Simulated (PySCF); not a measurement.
**C₈H₁₈O₃Si: NMR shifts at several levels of theory**

Aim: compute the NMR shifts of C₈H₁₈O₃Si (`C=C[Si](OCC)(OCC)OCC`) at several levels, and see how far they spread and what each costs.

Computed with PySCF 2.14.0, with density-fitted response routines of our own, on a single molecule in the gas phase. Atoms are numbered from 0 throughout.

### 1 The molecule as given

30 atoms, charge 0, multiplicity 1; geometry from: GFN2-xTB.

Bonds of the start (Å): C0–C1 1.32, C1–Si2 1.90, Si2–O3 1.62, O3–C4 1.41, C4–C5 1.52, Si2–O6 1.62, O6–C7 1.41, C7–C8 1.52, Si2–O9 1.62, O9–C10 1.41, C10–C11 1.52, C0–H12 1.08, C0–H13 1.08, C1–H14 1.08, C4–H15 1.10, C4–H16 1.10, C5–H17 1.09, C5–H18 1.09, C5–H19 1.09, C7–H20 1.10, C7–H21 1.10, C8–H22 1.09, C8–H23 1.09, C8–H24 1.09, C10–H25 1.10, C10–H26 1.10, C11–H27 1.09, C11–H28 1.09, C11–H29 1.09.

### 2 Geometry optimisation at PBE0-D3(BJ)/def2-SVP

Job settings and geometry (Å):

```
{"job": {"xc": "PBE0", "basis": "def2-SVP", "d3": "d3bj", "grid": 1, "kind": "geom"}, "charge": 0, "multiplicity": 1}
C     -0.645670    -1.389690    -2.555020
C     -0.467950    -0.204990    -1.989580
Si    -0.049440     0.061460    -0.157440
O      1.555760     0.066280     0.080260
C      2.463410    -0.978300    -0.168410
C      3.883660    -0.455370    -0.019500
O     -0.626190     1.475870     0.382730
C     -0.177920     2.773940     0.083740
C     -1.170500     3.787990     0.631460
O     -0.671480    -1.116830     0.764760
C     -2.023780    -1.440650     0.969400
C     -2.115480    -2.743400     1.749690
H     -0.569820    -2.300600    -1.982670
H     -0.877490    -1.509970    -3.603090
H     -0.559420     0.670090    -2.624340
H      2.303820    -1.366760    -1.181340
H      2.274330    -1.790370     0.541650
H      4.054500     0.353900    -0.724540
H      4.034610    -0.074710     0.986820
H      4.596460    -1.252620    -0.211750
H      0.811040     2.919080     0.531690
H     -0.077800     2.890250    -1.001310
H     -2.145410     3.635650     0.175440
H     -0.829020     4.796480     0.414480
H     -1.269730     3.666650     1.706600
H     -2.526700    -1.539140     0.000090
H     -2.505200    -0.626010     1.521070
H     -3.156930    -2.999940     1.923650
H     -1.639340    -3.545010     1.190800
H     -1.607630    -2.639670     2.704710
```

The program printed:

```text
step   0  E = -829.73537905  max force = 0.024327
step   1  E = -829.73979985  max force = 0.006642
step   2  E = -829.74004494  max force = 0.005183
step   3  E = -829.74031070  max force = 0.001415
step   4  E = -829.74040848  max force = 0.001154
step   5  E = -829.74051729  max force = 0.001286
step   6  E = -829.74064358  max force = 0.001622
step   7  E = -829.74074335  max force = 0.001359
step   8  E = -829.74083737  max force = 0.001243
step   9  E = -829.74087882  max force = 0.001079
step  10  E = -829.74087611  max force = 0.000523
step  11  E = -829.74086701  max force = 0.000507
step  12  E = -829.74086789  max force = 0.000561
step  13  E = -829.74087226  max force = 0.000482
step  14  E = -829.74087525  max force = 0.000398
step  15  E = -829.74087587  max force = 0.000377
step  16  E = -829.74087581  max force = 0.000371
step  17  E = -829.74087565  max force = 0.000374
optimisation converged
```

Wall time 17 min (8 threads of Intel Xeon at 2.50GHz (Skylake/Cascade Lake), shared host).

Relaxation path:

```tsv
step	energy from step 0 (eV)	largest force component (eV/Å)
0	0.0000	1.2509
1	-0.1203	0.3415
2	-0.1270	0.2665
3	-0.1342	0.0728
4	-0.1369	0.0593
5	-0.1398	0.0661
6	-0.1433	0.0834
7	-0.1460	0.0699
8	-0.1485	0.0639
9	-0.1497	0.0555
10	-0.1496	0.0269
11	-0.1493	0.0261
12	-0.1494	0.0288
13	-0.1495	0.0248
14	-0.1496	0.0205
15	-0.1496	0.0194
16	-0.1496	0.0191
17	-0.1496	0.0192
```

Distances of close pairs at the start and the end, largest changes first:

```tsv
bond	before (Å)	after (Å)	change (Å)
C1–Si2	1.898	1.857	-0.041
Si2–O9	1.620	1.649	+0.028
Si2–O6	1.620	1.648	+0.028
Si2–O3	1.623	1.651	+0.028
C0–H12	1.078	1.096	+0.018
C0–H13	1.080	1.096	+0.016
C0–C1	1.325	1.339	+0.014
C5–H19	1.087	1.101	+0.014
```

The end geometry stands in the next job.

```tsv
at the end point	value
point group (found at 0.08 Å tolerance)	C1
rotational constants (GHz, main isotopes)	0.654, 0.620, 0.450
dipole moment (D)	1.14
```

### 3 Nuclear shieldings: PBE0/pcSseg-1

Job settings and geometry (Å):

```
{"job": {"kind": "nmr", "xc": "PBE0", "basis": "pcSseg-1", "pop": false}, "charge": 0, "multiplicity": 1}
C     -0.706048    -1.443893    -2.629625
C     -0.274072    -0.279556    -2.129023
Si    -0.043271    -0.011114    -0.306278
O      1.560757     0.103936     0.066274
C      2.524433    -0.895853    -0.172067
C      3.904568    -0.337181     0.080989
O     -0.761113     1.375320     0.222393
C     -0.310614     2.687597    -0.019254
C     -1.051802     3.647507     0.880791
O     -0.704211    -1.272217     0.524830
C     -2.060370    -1.407867     0.886290
C     -2.226777    -2.628979     1.758712
H     -0.949309    -2.287234    -1.973284
H     -0.834540    -1.610837    -3.705229
H     -0.037616     0.530014    -2.832661
H      2.446680    -1.266724    -1.212398
H      2.333762    -1.760318     0.489851
H      4.109393     0.507818    -0.593504
H      3.987112     0.025603     1.116379
H      4.673060    -1.107965    -0.081663
H      0.777464     2.752827     0.162092
H     -0.479492     2.957491    -1.079722
H     -2.134826     3.592408     0.694508
H     -0.719301     4.681994     0.706298
H     -0.873923     3.395987     1.936935
H     -2.689625    -1.497726    -0.019857
H     -2.397129    -0.501541     1.420084
H     -3.277835    -2.751418     2.061119
H     -1.910610    -3.536089     1.221791
H     -1.610056    -2.538379     2.665276
```

With the program's defaults for keys left out, this is: GIAO PBE0/pcSseg-1 NMR shielding, non-relativistic, gas phase.

The program printed:

```text
coarse grid: 24736 points
cycle   1  E = -829.8065058498  dE =  1.289e+00  |g| = 1.095e+00  |ddm| = 4.715e+00
cycle   2  E = -829.5588367139  dE =  2.477e-01  |g| = 1.603e+00  |ddm| = 2.165e+00
cycle   3  E = -830.0283199071  dE = -4.695e-01  |g| = 1.461e-01  |ddm| = 1.459e+00
cycle   4  E = -830.0324858364  dE = -4.166e-03  |g| = 4.892e-02  |ddm| = 1.415e-01
cycle   5  E = -830.0330601154  dE = -5.743e-04  |g| = 8.217e-03  |ddm| = 3.995e-02
cycle   6  E = -830.0330684557  dE = -8.340e-06  |g| = 4.878e-03  |ddm| = 8.442e-03
cycle   7  E = -830.0330730307  dE = -4.575e-06  |g| = 5.704e-04  |ddm| = 3.524e-03
final grid: 231912 points
cycle   8  E = -830.1357888106  dE = -4.413e-05  |g| = 1.639e-02  |ddm| = 3.327e-02
cycle   9  E = -830.1357400162  dE =  4.879e-05  |g| = 2.320e-02  |ddm| = 2.468e-02
cycle  10  E = -830.1358418577  dE = -1.018e-04  |g| = 1.824e-03  |ddm| = 1.538e-02
cycle  11  E = -830.1358425742  dE = -7.165e-07  |g| = 1.972e-04  |ddm| = 1.671e-03
cycle  12  E = -830.1358425816  dE = -7.399e-09  |g| = 7.575e-05  |ddm| = 2.503e-04
cycle  13  E = -830.1358425828  dE = -1.168e-09  |g| = 2.394e-05  |ddm| = 9.431e-05
cycle  14  E = -830.1358425829  dE = -9.709e-11  |g| = 9.273e-06  |ddm| = 2.340e-05
converged SCF energy = -830.1358425829

GIAO shielding tensors (ppm)
atom      isotropic    diamagn.    paramagn.     s11        s22        s33       span
  0 C       37.503     256.461    -218.957    -93.144     40.790    164.865    258.009
  1 C       48.340     268.864    -220.524    -71.077     40.176    175.921    246.998
  2 Si     409.990     889.328    -479.338    402.973    406.984    420.013     17.041
  3 O      265.888     406.968    -141.080    205.013    265.446    327.206    122.193
  4 C      125.230     243.963    -118.732     97.787    111.146    166.757     68.970
  5 C      164.819     246.416     -81.597    147.870    162.416    184.170     36.300
  6 O      273.224     406.954    -133.730    223.488    264.323    331.862    108.374
  7 C      124.652     244.026    -119.375     97.044    109.595    167.316     70.272
  8 C      164.605     246.716     -82.111    147.389    162.375    184.051     36.662
  9 O      280.062     407.601    -127.538    244.504    258.832    336.851     92.347
 10 C      123.886     243.947    -120.061     96.487    108.323    166.850     70.363
 11 C      164.785     246.860     -82.075    147.714    162.562    184.078     36.364
 12 H       25.029      34.781      -9.752     21.254     23.884     29.948      8.694
 13 H       24.848      29.270      -4.422     21.872     24.145     28.528      6.656
 14 H       25.277      34.328      -9.050     23.221     24.729     27.883      4.662
 15 H       27.767      32.406      -4.639     22.072     29.411     31.818      9.746
 16 H       27.517      32.704      -5.187     21.355     28.829     32.367     11.012
 17 H       29.989      29.454       0.535     26.112     28.672     35.185      9.073
 18 H       29.813      29.556       0.258     25.950     28.315     35.176      9.226
 19 H       30.368      26.270       4.098     26.292     27.296     37.516     11.224
 20 H       27.297      33.068      -5.770     21.058     29.292     31.542     10.483
 21 H       27.551      31.756      -4.206     21.776     28.132     32.745     10.969
 22 H       29.871      29.172       0.699     26.080     28.341     35.192      9.112
 23 H       30.360      26.369       3.991     26.341     27.252     37.487     11.146
 24 H       29.854      30.166      -0.312     26.014     28.634     34.913      8.899
 25 H       27.651      32.528      -4.876     22.385     28.162     32.407     10.022
 26 H       27.292      33.190      -5.897     20.805     29.379     31.693     10.887
 27 H       30.354      26.529       3.824     26.328     27.219     37.515     11.187
 28 H       29.873      29.470       0.403     25.925     28.562     35.132      9.207
 29 H       29.824      30.137      -0.313     25.935     28.486     35.051      9.116
```

Wall time 3 min (8 threads of Intel Xeon at 2.50GHz (Skylake/Cascade Lake), shared host).

The references, computed at this level on geometries of the same kind, shield at (ppm): 1H TMS 31.27, 13C TMS 184.4, 29Si TMS 352.0, 17O H2O 334.6. Their shielding less the atom's gives the shift. The references are single molecules in the gas phase, so shifts against H2O, NH3, PH3, H3PO4 or CFCl3 are not on the usual liquid scales and can be off by tens of ppm. Atoms listed in one row are averaged.

```tsv
atoms	environment	σ (ppm)	δ (ppm)	δ scaled to CDCl3
C0	terminal =CH2 carbon	37.5	146.9	142.1
C1	alkene CH	48.3	136.1	131.6
C4, C7, C10	sp3 CH2 bonded to O	124.6	59.8	57.6
C5, C8, C11	methyl carbon	164.7	19.7	18.6
H13	hydrogen on a terminal =CH2 carbon	24.85	6.42	6.30
H12	hydrogen on a terminal =CH2 carbon	25.03	6.24	6.13
H14	hydrogen on an alkene CH	25.28	5.99	5.89
H15, H16, H20, H21, H25, H26	hydrogen on an sp3 CH2 bonded to O	27.51	3.75	3.77
H17, H18, H19, H22, H23 and 4 more	hydrogen on a methyl carbon	30.03	1.23	1.38
Si2	silicon bonded to C, 3 O	410.0	-58.0	–
O3, O6, O9	oxygen bonded to C, Si	273.1	61.5	–
```

The scaled column applies a straight-line fit of computed shieldings to shifts measured in CDCl3 (root-mean-square error 0.21 ppm for H, 2.0 ppm for C).

### 4 Nuclear shieldings: PBE/pcSseg-1

Same as in step 3 but for these lines:

```diff
@@ -1,2 +1,2 @@
-{"job": {"kind": "nmr", "xc": "PBE0", "basis": "pcSseg-1", "pop": false}, "charge": 0, "multiplicity": 1}
+{"job": {"kind": "nmr", "xc": "PBE", "basis": "pcSseg-1", "pop": false}, "charge": 0, "multiplicity": 1}
 C     -0.706048    -1.443893    -2.629625
```

Method: GIAO PBE/pcSseg-1 NMR shielding, non-relativistic, gas phase.

The program printed:

```text
coarse grid: 24736 points
cycle   1  E = -829.5551418730  dE =  1.115e+00  |g| = 1.354e+00  |ddm| = 4.819e+00
cycle   2  E = -828.4491102624  dE =  1.106e+00  |g| = 2.688e+00  |ddm| = 4.043e+00
cycle   3  E = -829.8860852807  dE = -1.437e+00  |g| = 3.846e-01  |ddm| = 3.291e+00
cycle   4  E = -829.9185001947  dE = -3.241e-02  |g| = 1.165e-01  |ddm| = 4.252e-01
cycle   5  E = -829.9212134724  dE = -2.713e-03  |g| = 4.853e-02  |ddm| = 1.109e-01
cycle   6  E = -829.9215816865  dE = -3.682e-04  |g| = 2.611e-02  |ddm| = 5.482e-02
cycle   7  E = -829.9217507635  dE = -1.691e-04  |g| = 5.092e-03  |ddm| = 2.133e-02
cycle   8  E = -829.9217557449  dE = -4.981e-06  |g| = 2.072e-03  |ddm| = 4.747e-03
final grid: 231912 points
cycle   9  E = -830.0604355464  dE =  2.487e-06  |g| = 2.872e-02  |ddm| = 4.785e-02
cycle  10  E = -830.0599988920  dE =  4.367e-04  |g| = 5.541e-02  |ddm| = 5.637e-02
cycle  11  E = -830.0605946797  dE = -5.958e-04  |g| = 5.402e-03  |ddm| = 4.112e-02
cycle  12  E = -830.0606015376  dE = -6.858e-06  |g| = 9.360e-04  |ddm| = 5.520e-03
cycle  13  E = -830.0606016693  dE = -1.317e-07  |g| = 5.666e-04  |ddm| = 1.092e-03
cycle  14  E = -830.0606017544  dE = -8.512e-08  |g| = 1.044e-04  |ddm| = 4.771e-04
cycle  15  E = -830.0606017569  dE = -2.510e-09  |g| = 1.841e-05  |ddm| = 1.230e-04
cycle  16  E = -830.0606017570  dE = -8.095e-11  |g| = 7.008e-06  |ddm| = 2.493e-05
converged SCF energy = -830.0606017570

GIAO shielding tensors (ppm)
atom      isotropic    diamagn.    paramagn.     s11        s22        s33       span
  0 C       36.189     255.738    -219.549    -86.152     35.229    159.492    245.644
  1 C       45.668     267.913    -222.245    -66.793     34.021    169.777    236.570
  2 Si     395.961     890.652    -494.691    387.742    392.680    407.462     19.720
  3 O      250.095     406.265    -156.170    186.330    251.084    312.870    126.540
  4 C      118.299     244.455    -126.156     89.973    103.762    161.161     71.188
  5 C      160.234     246.531     -86.297    143.190    157.004    180.508     37.318
  6 O      258.111     406.249    -148.139    207.128    249.547    317.657    110.529
  7 C      117.714     244.564    -126.850     89.186    102.222    161.734     72.548
  8 C      159.993     246.833     -86.840    142.674    156.937    180.367     37.693
  9 O      265.944     406.839    -140.895    229.571    244.745    323.515     93.944
 10 C      116.902     244.515    -127.613     88.694    100.786    161.227     72.533
 11 C      160.206     246.999     -86.793    143.000    157.191    180.427     37.428
 12 H       25.040      34.907      -9.867     21.401     23.992     29.728      8.327
 13 H       24.827      29.203      -4.376     22.031     24.272     28.178      6.146
 14 H       25.218      34.238      -9.020     23.061     24.837     27.755      4.695
 15 H       27.488      32.340      -4.852     21.929     29.003     31.531      9.603
 16 H       27.260      32.720      -5.459     21.180     28.529     32.071     10.891
 17 H       29.954      29.606       0.348     26.350     28.650     34.862      8.512
 18 H       29.788      29.740       0.047     26.182     28.311     34.870      8.687
 19 H       30.251      26.179       4.072     26.370     27.345     37.037     10.667
 20 H       27.049      33.134      -6.085     20.930     28.900     31.316     10.387
 21 H       27.277      31.624      -4.348     21.583     27.854     32.392     10.809
 22 H       29.842      29.289       0.553     26.321     28.332     34.874      8.553
 23 H       30.250      26.277       3.973     26.433     27.309     37.008     10.575
 24 H       29.836      30.391      -0.555     26.266     28.626     34.616      8.351
 25 H       27.377      32.432      -5.055     22.205     27.803     32.125      9.920
 26 H       27.047      33.278      -6.231     20.667     29.027     31.448     10.781
 27 H       30.246      26.454       3.792     26.416     27.279     37.042     10.626
 28 H       29.841      29.616       0.224     26.148     28.559     34.815      8.667
 29 H       29.808      30.361      -0.552     26.190     28.482     34.753      8.563
```

It took 1.8 min on 8 threads of Intel Xeon at 2.50GHz (Skylake/Cascade Lake), shared host.

Key values: δ C0 143.8, C1 134.4, C4 62.4, C5 19.9, H13 6.37, H12 6.16 ppm (means over like atoms).

### 5 NMR shieldings: wB97X-D/pcSseg-1

Same as in step 4 but for these lines:

```diff
@@ -1,2 +1,2 @@
-{"job": {"kind": "nmr", "xc": "PBE", "basis": "pcSseg-1", "pop": false}, "charge": 0, "multiplicity": 1}
+{"job": {"kind": "nmr", "xc": "wB97X-D", "basis": "pcSseg-1", "pop": false}, "charge": 0, "multiplicity": 1}
 C     -0.706048    -1.443893    -2.629625
```

Level: GIAO wB97X-D/pcSseg-1 NMR shielding, non-relativistic, gas phase.

The program printed:

```text
coarse grid: 24736 points
cycle   1  E = -830.3724963421  dE =  1.622e+00  |g| = 1.109e+00  |ddm| = 4.650e+00
cycle   2  E = -830.3212530214  dE =  5.124e-02  |g| = 1.287e+00  |ddm| = 1.572e+00
cycle   3  E = -830.5972295564  dE = -2.760e-01  |g| = 7.598e-02  |ddm| = 8.723e-01
cycle   4  E = -830.5983911078  dE = -1.162e-03  |g| = 3.513e-02  |ddm| = 8.382e-02
cycle   5  E = -830.5986940424  dE = -3.029e-04  |g| = 6.412e-03  |ddm| = 3.099e-02
cycle   6  E = -830.5987031344  dE = -9.092e-06  |g| = 2.706e-03  |ddm| = 8.006e-03
final grid: 231912 points
cycle   7  E = -830.7068101579  dE = -2.894e-04  |g| = 5.790e-03  |ddm| = 4.934e-02
cycle   8  E = -830.7068144725  dE = -4.315e-06  |g| = 4.942e-03  |ddm| = 1.047e-02
cycle   9  E = -830.7068194072  dE = -4.935e-06  |g| = 9.948e-04  |ddm| = 3.525e-03
cycle  10  E = -830.7068196170  dE = -2.098e-07  |g| = 4.205e-04  |ddm| = 1.341e-03
cycle  11  E = -830.7068196544  dE = -3.740e-08  |g| = 7.208e-05  |ddm| = 4.428e-04
cycle  12  E = -830.7068196559  dE = -1.530e-09  |g| = 3.188e-05  |ddm| = 1.165e-04
cycle  13  E = -830.7068196562  dE = -2.510e-10  |g| = 1.145e-05  |ddm| = 4.852e-05
converged SCF energy = -830.7068196562

GIAO shielding tensors (ppm)
atom      isotropic    diamagn.    paramagn.     s11        s22        s33       span
  0 C       36.707     256.581    -219.874    -96.966     42.086    165.000    261.965
  1 C       47.941     269.399    -221.458    -73.914     41.063    176.673    250.587
  2 Si     410.075     889.576    -479.501    402.734    407.138    420.353     17.619
  3 O      271.156     407.718    -136.562    212.213    269.467    331.787    119.574
  4 C      125.780     244.087    -118.307     98.461    111.594    167.285     68.824
  5 C      164.678     246.053     -81.375    147.718    162.541    183.773     36.055
  6 O      278.151     407.695    -129.544    229.360    268.845    336.249    106.890
  7 C      125.225     244.181    -118.955     97.773    110.052    167.851     70.078
  8 C      164.485     246.349     -81.864    147.270    162.517    183.668     36.398
  9 O      284.465     408.384    -123.919    249.872    262.690    340.834     90.962
 10 C      124.467     244.073    -119.606     97.196    108.875    167.330     70.134
 11 C      164.644     246.481     -81.837    147.593    162.667    183.672     36.079
 12 H       25.131      34.999      -9.869     21.307     24.007     30.077      8.770
 13 H       24.990      29.369      -4.379     21.954     24.300     28.715      6.761
 14 H       25.425      34.495      -9.071     23.369     24.886     28.019      4.650
 15 H       27.945      32.716      -4.771     22.279     29.557     32.000      9.721
 16 H       27.690      32.966      -5.276     21.575     28.969     32.528     10.953
 17 H       30.086      29.542       0.544     26.190     28.795     35.273      9.083
 18 H       29.909      29.651       0.258     26.029     28.438     35.261      9.232
 19 H       30.491      26.223       4.268     26.414     27.411     37.646     11.232
 20 H       27.464      33.371      -5.907     21.255     29.435     31.702     10.447
 21 H       27.723      32.011      -4.288     21.990     28.270     32.908     10.918
 22 H       29.968      29.241       0.727     26.156     28.465     35.283      9.127
 23 H       30.482      26.322       4.160     26.460     27.367     37.619     11.159
 24 H       29.948      30.282      -0.334     26.090     28.755     34.999      8.908
 25 H       27.822      32.799      -4.976     22.588     28.309     32.570      9.982
 26 H       27.463      33.473      -6.010     21.017     29.520     31.852     10.836
 27 H       30.474      26.486       3.989     26.448     27.333     37.642     11.194
 28 H       29.971      29.542       0.429     26.008     28.681     35.224      9.216
 29 H       29.917      30.245      -0.329     26.010     28.604     35.136      9.126
```

It took 3.3 min on 8 threads of Intel Xeon at 2.50GHz (Skylake/Cascade Lake), shared host.

This run: δ C0 147.8, C1 136.6, C4 59.4, C5 19.9, H13 6.39, H12 6.25 ppm (means over like atoms).

(Part 1 of 2 ends here.)
